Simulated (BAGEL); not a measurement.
# triplet GaBNH4F: levels of theory compared

We compute a comparison of 3 runs (ROHF/6-31G*, ROHF/def2-SVP, UHF/def2-SVP) of triplet GaBNH4F. 

The calculation is run with BAGEL 1.2.2.

5 further runs of the same task are left out: 5 that didn't finish.

## (1) The structure to begin with

The species is GaBNH4F (8 atoms), meant as a triplet with charge 0. As SMILES of the parent species, `B[NH][GaH][F]`. Geometry: a GFN2-xTB relaxation, a rough one for these elements and not checked as a minimum. This is one conformer, not always the lowest. That shape belongs to the parent species and isn't relaxed for this state.

Bond lengths: B1–N2 1.399 Å, N2–Ga3 1.864 Å, Ga3–F4 1.745 Å, B1–H5 1.173 Å, B1–H6 1.172 Å, N2–H7 1.018 Å, Ga3–H8 1.530 Å. Angles: B1–N2–Ga3 130.3°, N2–Ga3–F4 112.9°, B1–N2–H7 117.1°, Ga3–N2–H7 112.6°, N2–B1–H5 118.3°, N2–B1–H6 119.7°, N2–Ga3–H8 129.7°, F4–Ga3–H8 117.5°, H5–B1–H6 122.0°.

## (2) The energy at ROHF/6-31G(d) (density fitting with qzvpp-jkfit, spherical functions) (run 1)

job.json

```json
{ "bagel" : [

{
  "title" : "molecule",
  "basis" : "6-31gs.json",
  "df_basis" : "qzvpp-jkfit",
  "angstrom" : true,
  "geometry" : [
    { "atom" : "B", "xyz" : [    0.506800,    1.389180,   -0.343780 ] },
    { "atom" : "N", "xyz" : [    0.140200,    0.289630,    0.439490 ] },
    { "atom" : "Ga", "xyz" : [   -0.528370,   -1.377150,   -0.059390 ] },
    { "atom" : "F", "xyz" : [   -0.833780,   -2.420840,    1.304860 ] },
    { "atom" : "H", "xyz" : [    0.397610,    1.303040,   -1.508520 ] },
    { "atom" : "H", "xyz" : [    0.909720,    2.361340,    0.171870 ] },
    { "atom" : "H", "xyz" : [    0.241200,    0.384070,    1.448530 ] },
    { "atom" : "H", "xyz" : [   -0.833390,   -1.929270,   -1.453050 ] }
  ]
},
{ "title" : "rohf", "nopen" : 2 },
{ "title" : "print", "file" : "orbitals.molden", "orbitals" : true }

]}
```

The basis set 6-31G* is read from a file made from the Basis Set Exchange's data (not shown).

Started as:

```
$ BAGEL_NUM_THREADS=1 BAGEL job.json > job.out
```

Standard output:

```text
* using 1 threads per process

  ===============================================================
  ===============================================================

  *** Geometry ***

  { "atom" : "B", "xyz" : [      0.957713,      2.625170,     -0.649650 ] },
  { "atom" : "N", "xyz" : [      0.264940,      0.547321,      0.830516 ] },
  { "atom" : "Ga", "xyz" : [     -0.998475,     -2.602436,     -0.112231 ] },
[... 4 lines of this table left out ...]
  { "atom" : "H", "xyz" : [     -1.574879,     -3.645792,     -2.745867 ] },

  Number of auxiliary basis functions:      567

  Since a DF basis is specified, we compute 2- and 3-index integrals:
    o Being stored without compression. Storage requirement is 0.031 GB

  Number of basis functions:       82
  Number of electrons      :       56

    * METHOD: MOLECULE                             1.14

  *** Open-shell HF ***

  === Nuclear Repulsion ===
   251.2434608079

      * DIIS with orbital gradients will be used.

  === ROHF iteration (6-31gs.json) ===
      0      -2103.29537978          0.05033431           0.46
      1      -2103.49954877          0.03777186           0.49
      2      -2103.59740915          0.02661464           0.41
[... 28 lines of this table left out ...]
     31      -2103.68333694          0.00000001           0.37
    * SCF iteration converged.

    * S^2 (ROHF) is 2.0000

    * Permanent dipole moment:
           (   -0.317192,    -0.884832,     0.256915) a.u.

    * METHOD: ROHF                                14.68

    * METHOD: PRINT                                0.02

  ===============================================================
```

Run time: 17 s. Hardware: 1 thread of Intel Xeon at 2.50GHz (Skylake/Cascade Lake), shared host.

## (3) A single-point energy at ROHF/def2-SVP (density fitting with qzvpp-jkfit) (run 2)

input.json

```json
{ "bagel": [

{
  "title": "molecule",
  "basis": "svp",
  "df_basis": "qzvpp-jkfit",
  "angstrom": true,
  "geometry": [
    { "atom": "B", "xyz": [       0.506800,       1.389180,      -0.343780 ] },
    { "atom": "N", "xyz": [       0.140200,       0.289630,       0.439490 ] },
    { "atom": "Ga", "xyz": [      -0.528370,      -1.377150,      -0.059390 ] },
    { "atom": "F", "xyz": [      -0.833780,      -2.420840,       1.304860 ] },
    { "atom": "H", "xyz": [       0.397610,       1.303040,      -1.508520 ] },
    { "atom": "H", "xyz": [       0.909720,       2.361340,       0.171870 ] },
    { "atom": "H", "xyz": [       0.241200,       0.384070,       1.448530 ] },
    { "atom": "H", "xyz": [      -0.833390,      -1.929270,      -1.453050 ] }
  ]
},

{ "title": "rohf", "nopen": 2 },

{ "title": "print", "file": "orbitals.molden", "orbitals": true }

]}
```

Started as:

```
$ BAGEL_NUM_THREADS=1 BAGEL input.json > input.out
```

Standard output:

```text
* using 1 threads per process

  ===============================================================
  ===============================================================

  *** Geometry ***

  { "atom" : "B", "xyz" : [      0.957713,      2.625170,     -0.649650 ] },
  { "atom" : "N", "xyz" : [      0.264940,      0.547321,      0.830516 ] },
  { "atom" : "Ga", "xyz" : [     -0.998475,     -2.602436,     -0.112231 ] },
[... 4 lines of this table left out ...]
  { "atom" : "H", "xyz" : [     -1.574879,     -3.645792,     -2.745867 ] },

  Number of auxiliary basis functions:      567

  Since a DF basis is specified, we compute 2- and 3-index integrals:
    o Being stored without compression. Storage requirement is 0.040 GB

  Number of basis functions:       94
  Number of electrons      :       56

    * METHOD: MOLECULE                             1.08

  *** Open-shell HF ***

  === Nuclear Repulsion ===
   251.2434608079

      * DIIS with orbital gradients will be used.

  === ROHF iteration (svp) ===
      0      -2103.27623507          0.04121382           0.54
      1      -2103.46283868          0.02915936           0.80
      2      -2103.53407263          0.01949856           0.54
[... 27 lines of this table left out ...]
     30      -2103.59451005          0.00000001           0.65
    * SCF iteration converged.

    * S^2 (ROHF) is 2.0000

    * Permanent dipole moment:
           (   -0.316636,    -0.874361,     0.205707) a.u.

    * METHOD: ROHF                                18.39

    * METHOD: PRINT                                0.02

  ===============================================================
```

Run time: 20 s. Hardware: 1 thread of Intel Xeon at 2.50GHz (Skylake/Cascade Lake), shared host.

## (4) A single-point energy at UHF/def2-SVP (density fitting with qzvpp-jkfit) (run 3)

input.json: that of step 3 with these lines changed.

```diff
@@ -19,3 +19,3 @@
 
-{ "title": "rohf", "nopen": 2 },
+{ "title": "uhf", "charge": 0, "nopen": 2 },
```

Started as:

```
$ BAGEL_NUM_THREADS=1 BAGEL input.json > input.out
```

Standard output:

```text
* using 1 threads per process

  ===============================================================
  ===============================================================

  *** Geometry ***

  { "atom" : "B", "xyz" : [      0.957713,      2.625170,     -0.649650 ] },
  { "atom" : "N", "xyz" : [      0.264940,      0.547321,      0.830516 ] },
  { "atom" : "Ga", "xyz" : [     -0.998475,     -2.602436,     -0.112231 ] },
[... 4 lines of this table left out ...]
  { "atom" : "H", "xyz" : [     -1.574879,     -3.645792,     -2.745867 ] },

  Number of auxiliary basis functions:      567

  Since a DF basis is specified, we compute 2- and 3-index integrals:
    o Being stored without compression. Storage requirement is 0.040 GB

  Number of basis functions:       94
  Number of electrons      :       56

    * METHOD: MOLECULE                             1.10

  *** Open-shell HF ***

  === Nuclear Repulsion ===
   251.2434608079

      * DIIS with orbital gradients will be used.

  === UHF iteration (svp) ===
      0      -2103.27623507          0.04121382           0.63
      1      -2103.46866079          0.02905960           0.56
      2      -2103.54107056          0.01931301           0.55
[... 29 lines of this table left out ...]
     32      -2103.60003091          0.00000001           0.51
    * SCF iteration converged.

    * S^2 (UHF) is 2.0175

    * Permanent dipole moment:
           (   -0.263929,    -0.764942,     0.375800) a.u.

    * METHOD: UHF                                 19.26

    * METHOD: PRINT                                0.03

  ===============================================================
```

Wall time 21 s (1 thread of Intel Xeon at 2.50GHz (Skylake/Cascade Lake), shared host).

## (5) Overview of the runs

```tsv
run	level	energy (Eh)	dipole moment (D)	⟨S²⟩	wall time
1	ROHF/6-31G* (density fitting with qzvpp-jkfit, spherical functions)	-2103.683337	2.48	2.000	17 s
2	ROHF/def2-SVP (density fitting with qzvpp-jkfit)	-2103.594510	2.42	2.000	20 s
3	UHF/def2-SVP (density fitting with qzvpp-jkfit)	-2103.600031	2.27	2.018	21 s
```

## (6) Outcome

| quantity | value |
| --- | --- |
| run 3: total energy | -2103.60003 Eh |
| run 3: dipole moment | 2.27 D |
| run 3: ⟨S²⟩ | 2.018 |

**Reading.** The dipole moment (its size) runs from 2.27 D (UHF/def2-SVP) to 2.48 D (ROHF/6-31G*). The two ends differ in method and basis. All runs together took 58 s, the longest 21 s.
